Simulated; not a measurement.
**SiGe: Fermi surface or band edges**

Is SiGe a metal, and what do its states look like over the zone? Levels and slopes are computed on a dense mesh; the geometry is as given.

Program: an electronic-structure code. Level of theory: DFT PBE, scalar-relativistic, plane waves, PAW; levels and slopes on a dense k mesh at the converged density. These are calculated values, not measurements.

### 1 The system as given

Symmetry: P6_3mc, No. 186, hexagonal system. Conventional cell: a = 3.904 Å, b = 3.904 Å, c = 6.451 Å, α = 90.00°, β = 90.00°, γ = 120.00°. Si (site symmetry 3m) is surrounded by 4 Ge at 2.40 to 2.41 Å. Ge (site symmetry 3m) has 4 Si at 2.40 to 2.41 Å as nearest neighbours.

Coordinates:

```cif
data_structure
_symmetry_space_group_name_H-M 'P6_3mc'
_symmetry_Int_Tables_number 186
_cell_length_a 3.9045
_cell_length_b 3.9045
_cell_length_c 6.4508
_cell_angle_alpha 90.000
_cell_angle_beta 90.000
_cell_angle_gamma 120.000
_cell_volume 85.17
loop_
_atom_site_label
_atom_site_type_symbol
_atom_site_symmetry_multiplicity
_atom_site_Wyckoff_symbol
_atom_site_fract_x
_atom_site_fract_y
_atom_site_fract_z
_atom_site_occupancy
Si1 Si 2 b 0.66667 0.33333 0.87461 1
Ge1 Ge 2 b 0.66667 0.33333 0.50039 1
```

The structure comes from the Materials Project (structure only) and is not relaxed.

### 2 The run

File input.yaml:

```yaml
crystal:
  lattice:
    - [3.9044513, 0.0, 0.0]
    - [-1.95222565, 3.38135401, 0.0]
    - [0.0, 0.0, 6.450783]
  atoms:
    - { symbol: Si, position: [0.66666667, 0.33333333, 0.874607] }
    - { symbol: Si, position: [0.33333333, 0.66666667, 0.374607] }
    - { symbol: Ge, position: [0.66666667, 0.33333333, 0.500392] }
    - { symbol: Ge, position: [0.33333333, 0.66666667, 0.000392] }
basis:
  ecutwfc: 420
kpoints:
  mp_grid: { grid: [12, 12, 6] }
hamiltonian:
  xc: pbe
scf:
  occupations: { method: gaussian, width: 0.05 }
output:
  forces: true
  eigenvalues: true
  eigenstates:
    nscf_kmesh: { grid: [36, 36, 16] }
    top_band: c6
    de_dk: true
    localisation: true
  stress: true
checkpoint:
  write: ck
  compress: false
  write_wavefunctions: false
  write_every: 100000
```

On the command line:

```console
dft run input.yaml --threads 1 --pin off --max-ram 3072MiB --backend cpu --events-out ev --progress --plain --runs-dir out
```

The log of the run:

```text
Warning: RAYON_NUM_THREADS=1 ignored (pool sized by the plan → 1); use --threads N
Engine: dft, aarch64-unknown-linux-gnu
Pseudopotentials: kind: paw
Pseudopotential: Si, paw, valence charge 4, recommended cutoff 420 eV (normal), Si.paw
Pseudopotential: Ge, paw, valence charge 14, recommended cutoff 420 eV (normal), Ge.paw
Functional definition: PBE
  parameter kappa = 0.804
  parameter beta = 0.06672455060314922
  exchange = pbe_x(kappa = kappa, mu = beta*pi^2/3)
  correlation = pbe_c(beta = beta)
Crystal: 4 atoms, lattice volume = 85.165 Å³
Basis set: ecut = 420 eV, 1689 PW (Γ), exchange–correlation on 54×54×90 points (8 copies of the dense FFT grid, shifted against one another)
Bands: 22, of which v1, the nominal top of the filled ones, is band 18 counted from 1 (17 counted from 0)
Symmetry: 12 space group operations
Space group: P63mc (ITA 186), of the structure as read, at distance tolerance 4.4e-5 Å
k-points: 76 of 864 (time reversal used)
Non-local potential: Si, projectors of the file, l = 0: 2, l = 1: 2, l = 2: 2
Non-local potential: Ge, projectors of the file, l = 0: 2, l = 1: 2, l = 2: 3, l = 3: 1
PAW form: soft (Blöchl's): semilocal exchange-correlation on the pseudo side does not see the compensation charge
PAW one-centre angular grid: Si, 110 points (default); XC on 64 Gauss nodes
PAW one-centre angular grid: Ge, 590 points (default); XC on 64 Gauss nodes
Initial density: superposition of atomic densities (neutral atoms: chi_scale 0, normalization atom), corrected by the library's trained network
Initial wavefunctions: pseudopotential atomic-orbital guess
Functional: x = pbe(κ = 0.804, μ = 0.2195149727645171), c = pbe(β = 0.06672455060314922)
SCF iter   1: F=—  HF=-9861.415755 eV  |F-HF|=—  |Δ(HF+E_count)|=         —  Δρ=1.10e-3  dr2=1.29e-3  ethr=1.77e-3  ⟨swp⟩=6.0  Hψ=7992  notcnv=0
preconditioner: auto → Resta (q_TF=auto, 2.364 Å⁻¹)  ε∞=5.0  [insulator: Δε(μ)=0.451 eV  Ē_g=8.080 eV  σ=0.050 eV  W_gap=1.00  n_scr=22 (ndim 8)  ℏωp=16.1 eV  f_vac=0.013  D(μ)=0.00/eV (n_scr^D=0)  ε∞_Penn≈5.0]
SCF iter   2: F=—  HF=-9861.414862 eV  |F-HF|=—  |Δ(HF+E_count)|=   8.93e-4  Δρ=8.49e-4  dr2=5.36e-4  ethr=3.58e-6  ⟨swp⟩=2.0  Hψ=3609  notcnv=0
SCF iter   3: F=—  HF=-9861.414835 eV  |F-HF|=—  |Δ(HF+E_count)|=   2.64e-5  Δρ=3.25e-4  dr2=1.01e-4  ethr=1.49e-6  ⟨swp⟩=2.0  Hψ=3006  notcnv=0
SCF iter   4: F=—  HF=-9861.414879 eV  |F-HF|=—  |Δ(HF+E_count)|=   4.38e-5  Δρ=1.31e-4  dr2=9.67e-6  ethr=2.82e-7  ⟨swp⟩=2.0  Hψ=2280  notcnv=0
SCF iter   5: F=—  HF=-9861.414841 eV  |F-HF|=—  |Δ(HF+E_count)|=   3.77e-5  Δρ=4.39e-5  dr2=1.28e-6  ethr=2.69e-8  ⟨swp⟩=2.0  Hψ=2974  notcnv=0
SCF iter   6: F=—  HF=-9861.414841 eV  |F-HF|=—  |Δ(HF+E_count)|=   3.28e-7  Δρ=8.64e-6  dr2=3.09e-8  ethr=3.55e-9  ⟨swp⟩=2.0  Hψ=3015  notcnv=0
SCF iter   7: F=—  HF=-9861.414841 eV  |F-HF|=—  |Δ(HF+E_count)|=   1.28e-8  Δρ=1.60e-6  dr2=2.16e-9  ethr=8.58e-11  ⟨swp⟩=2.0  Hψ=2998  notcnv=0
SCF iter   8: F=—  HF=-9861.414841 eV  |F-HF|=—  |Δ(HF+E_count)|=   2.73e-9  Δρ=5.08e-7  dr2=1.67e-10  ethr=5.99e-12  ⟨swp⟩=2.0  Hψ=2262  notcnv=0
SCF iter   9: F=-9861.414841 eV  HF=-9861.414841 eV  |F-HF|=7.28e-12  |Δ(HF+E_count)|=  6.91e-11  Δρ=5.96e-8  dr2=4.45e-12  ethr=1.00e-12  ⟨swp⟩=4.4  Hψ=8216  notcnv=0
SCF 1 converged in 9 iterations: F = -9861.414841 eV  dr2 = 4.45e-12
NSCF: frozen V_eff on 1143 k-points
SCF converged after 9 iterations
Free energy (F): -9861.414841 eV
Harris-Foulkes:  -9861.414841 eV  (|F-HF|=7.28e-12)
Internal energy: -9861.414841 eV  (E = F + TS)
E sigma→0 (E₀):  -9861.414841 eV
Fermi energy:    7.923625 eV
--- Per-component energies (eV) ---
  E_band       = -302.504230
  E_kinetic    = 303.815027
  E_local      = -5302.007642  (includes V_loc(G=0)·N_el)
  E_nonlocal   = 890.040642
  E_hartree    = 2330.766134
  E_xc         = -261.613316
  E_vxc        = -222.899168  (∫ρ·V_xc dr)
  E_paw        = -5066.347704  (= ΣΔE_a)
  E_vpaw       = -632.985948  (= ΣTr[D̂ρ^β])
  E_aug_tail   = 0.000663  (compensation charges beyond the density's cutoff)
  E_ewald      = -2756.068646
  E_smearing   = -0.000000  (= −TS)
  E_closure    = 0.000000  (closes the sum)
  Σ components = -9861.414841   (vs F -9861.414841, Δ=0.00e0)
--- Forces (eV/Å), atoms counted from 1 ---
  atom   1  Si     0.00000000     0.00000000    -0.01657319
  atom   2  Si    -0.00000000    -0.00000000    -0.01657319
  atom   3  Ge     0.00000000     0.00000000     0.01657309
  atom   4  Ge    -0.00000000    -0.00000000     0.01657309
  max |Σ_I F_I| component: 2.00e-7 eV/Å
--- Stress (GPa, compression-positive) ---
        2.326633       0.000000       0.000000
        0.000000       2.326633       0.000000
        0.000000       0.000000       2.254257
  P = ⅓ Tr σ = 2.3025 GPa (23.025 kbar)
--- Band table (eV; the first three rows and the last of 76) ---
  k-point 0: bands = ["-16.8441", "-16.8440", "-16.8409", "-16.8409", "-16.8382", "-16.8382", "-16.8161", "-16.8161", "-16.8123", "-16.8123", "-4.9239", "-2.7812", "0.2513", "6.1285", "6.1285", "7.3943", "7.6993", "7.6993", "8.1665", "9.1939", "9.7691", "9.7691"]
  k-point 1: bands = ["-16.8441", "-16.8440", "-16.8408", "-16.8408", "-16.8384", "-16.8384", "-16.8159", "-16.8159", "-16.8125", "-16.8125", "-4.8372", "-3.0665", "0.7086", "6.2007", "6.2007", "6.3093", "7.5255", "7.5255", "8.2572", "9.9349", "9.9349", "9.9510"]
  k-point 2: bands = ["-16.8441", "-16.8440", "-16.8403", "-16.8403", "-16.8389", "-16.8389", "-16.8151", "-16.8151", "-16.8132", "-16.8132", "-4.5804", "-3.6271", "1.7810", "4.7044", "6.4115", "6.4115", "7.1441", "7.1441", "8.5256", "9.5025", "10.3237", "10.3237"]
  k-point 75: bands = ["-16.8441", "-16.8441", "-16.8356", "-16.8356", "-16.8346", "-16.8346", "-16.8137", "-16.8137", "-16.8136", "-16.8136", "-1.7270", "-1.7270", "-0.0565", "-0.0565", "3.2236", "3.2236", "5.6109", "5.6109", "9.1002", "9.1002", "11.5094", "11.5094"]
--- Fermi surface from the table of eigenstates not read: on its mesh, or on one of the eight of every second point, the electrons fill whole bands (an insulator's do; a metal wants a denser output.eigenstates.nscf_kmesh) ---
```

Run time: 2.9 min. Hardware: 1 thread of Arm Neoverse V2, shared host; peak memory 1.2 GiB.

The time includes the short passes below, which read the saved density.

### 3 Levels on the dense mesh

Levels at named points, in eV from the valence-band top, on the 36×36×16 mesh:

| band | Γ | A | K | H | M | L | lowest | highest |
| --- | --- | --- | --- | --- | --- | --- | --- | --- |
| 16 | -0.30 | -0.96 | -3.61 | -4.48 | -3.15 | -2.58 | -4.48 | -0.30 |
| 17 | 0.00 | -0.96 | -3.61 | -2.09 | -2.98 | -2.50 | -3.61 | 0.00 |
| 18 | 0.00 | -0.96 | -3.36 | -2.09 | -1.52 | -2.50 | -3.41 | 0.00 |
| 19 | 0.47 | 1.26 | 1.10 | 1.40 | 0.45 | 0.70 | 0.45 | 2.60 |
| 20 | 1.50 | 1.26 | 4.79 | 1.40 | 2.02 | 0.70 | 0.70 | 4.79 |

### 4 Curvature at the band extrema

A second pass solves small stars of points around each extremum from the saved density; its log was not kept.

File input.yaml:

```yaml
crystal:
  lattice:
    - [3.9044513, 0.0, 0.0]
    - [-1.95222565, 3.38135401, 0.0]
    - [0.0, 0.0, 6.450783]
  atoms:
    - { symbol: Si, position: [0.66666667, 0.33333333, 0.874607] }
    - { symbol: Si, position: [0.33333333, 0.66666667, 0.374607] }
    - { symbol: Ge, position: [0.66666667, 0.33333333, 0.500392] }
    - { symbol: Ge, position: [0.33333333, 0.66666667, 0.000392] }
basis:
  ecutwfc: 420
kpoints:
  mp_grid: { grid: [12, 12, 6] }
hamiltonian:
  xc: pbe
scf:
  occupations: { method: gaussian, width: 0.05 }
checkpoint:
  read: start.run
  post_process_only: true
output:
  eigenstates:
    kpoints:
      - [0.0, 0.0, 0.0]
      - [0.007457, -0.0037285, 0.0]
      - [-0.007457, 0.0037285, 0.0]
      - [0.0, 0.0064579, 0.0]
      - [0.0, -0.0064579, 0.0]
      - [0.0, 0.0, 0.0123201]
      - [0.0, 0.0, -0.0123201]
      - [0.0, -0.5, 0.0]
      - [0.007457, -0.5037285, 0.0]
      - [-0.007457, -0.4962715, 0.0]
      - [0.0, -0.4935421, 0.0]
      - [0.0, -0.5064579, 0.0]
      - [0.0, -0.5, 0.0123201]
      - [0.0, -0.5, -0.0123201]
      - [0.0, 0.4063621, 0.3456042]
      - [0.007457, 0.4026336, 0.3456042]
      - [-0.007457, 0.4100906, 0.3456042]
      - [0.0, 0.41282, 0.3456042]
      - [0.0, 0.3999042, 0.3456042]
      - [0.0, 0.4063621, 0.3579243]
      - [0.0, 0.4063621, 0.3332841]
      - [0.0, 0.0, 0.0]
      - [0.007457, -0.0037285, 0.0]
      - [-0.007457, 0.0037285, 0.0]
      - [0.0, 0.0064579, 0.0]
      - [0.0, -0.0064579, 0.0]
      - [0.0, 0.0, 0.0123201]
      - [0.0, 0.0, -0.0123201]
      - [0.3333333, 0.3333333, 0.0]
      - [0.3407903, 0.3296049, 0.0]
      - [0.3258764, 0.3370618, 0.0]
      - [0.3333333, 0.3397912, 0.0]
      - [0.3333333, 0.3268754, 0.0]
      - [0.3333333, 0.3333333, 0.0123201]
      - [0.3333333, 0.3333333, -0.0123201]
    top_band: c6
    de_dk: true
```

Valence band: one maximum at Γ, two bands meeting there, with masses along x of 0.073 and 0.53 mₑ.

Conduction band: three equivalent minima at M, principal masses 0.11, 1.18 and 1.21 mₑ; twelve equivalent minima away from the named points and lines, 0.01 eV above the edge, principal masses 0.15, 0.19 and 1.42 mₑ; one minimum at Γ, 0.01 eV above the edge, principal masses 0.093, 0.093 and 1.10 mₑ; two equivalent minima at K, 0.65 eV above the edge, principal masses 0.25, 0.44 and 0.44 mₑ.

### 5 Results

| quantity | value |
| --- | --- |
| gap | 0.45 eV, indirect |
| valence top | one maximum at Γ, two bands meeting there, with masses along x of 0.073 and 0.53 mₑ |
| conduction bottom | three equivalent minima at M, principal masses 0.11, 1.18 and 1.21 mₑ |

The gap is indirect, 0.45 eV at this level of theory (semilocal functionals give gaps that are too small). It is nearly direct: the smallest vertical gap, at Γ, is only 0.47 eV, so the kind of gap isn't settled at this level. Another valley lies within 0.05 eV of an edge, so the kind of gap can change with the cell or the functional. Spin-orbit coupling, left out here, would split the bands that meet at an edge and change their masses.
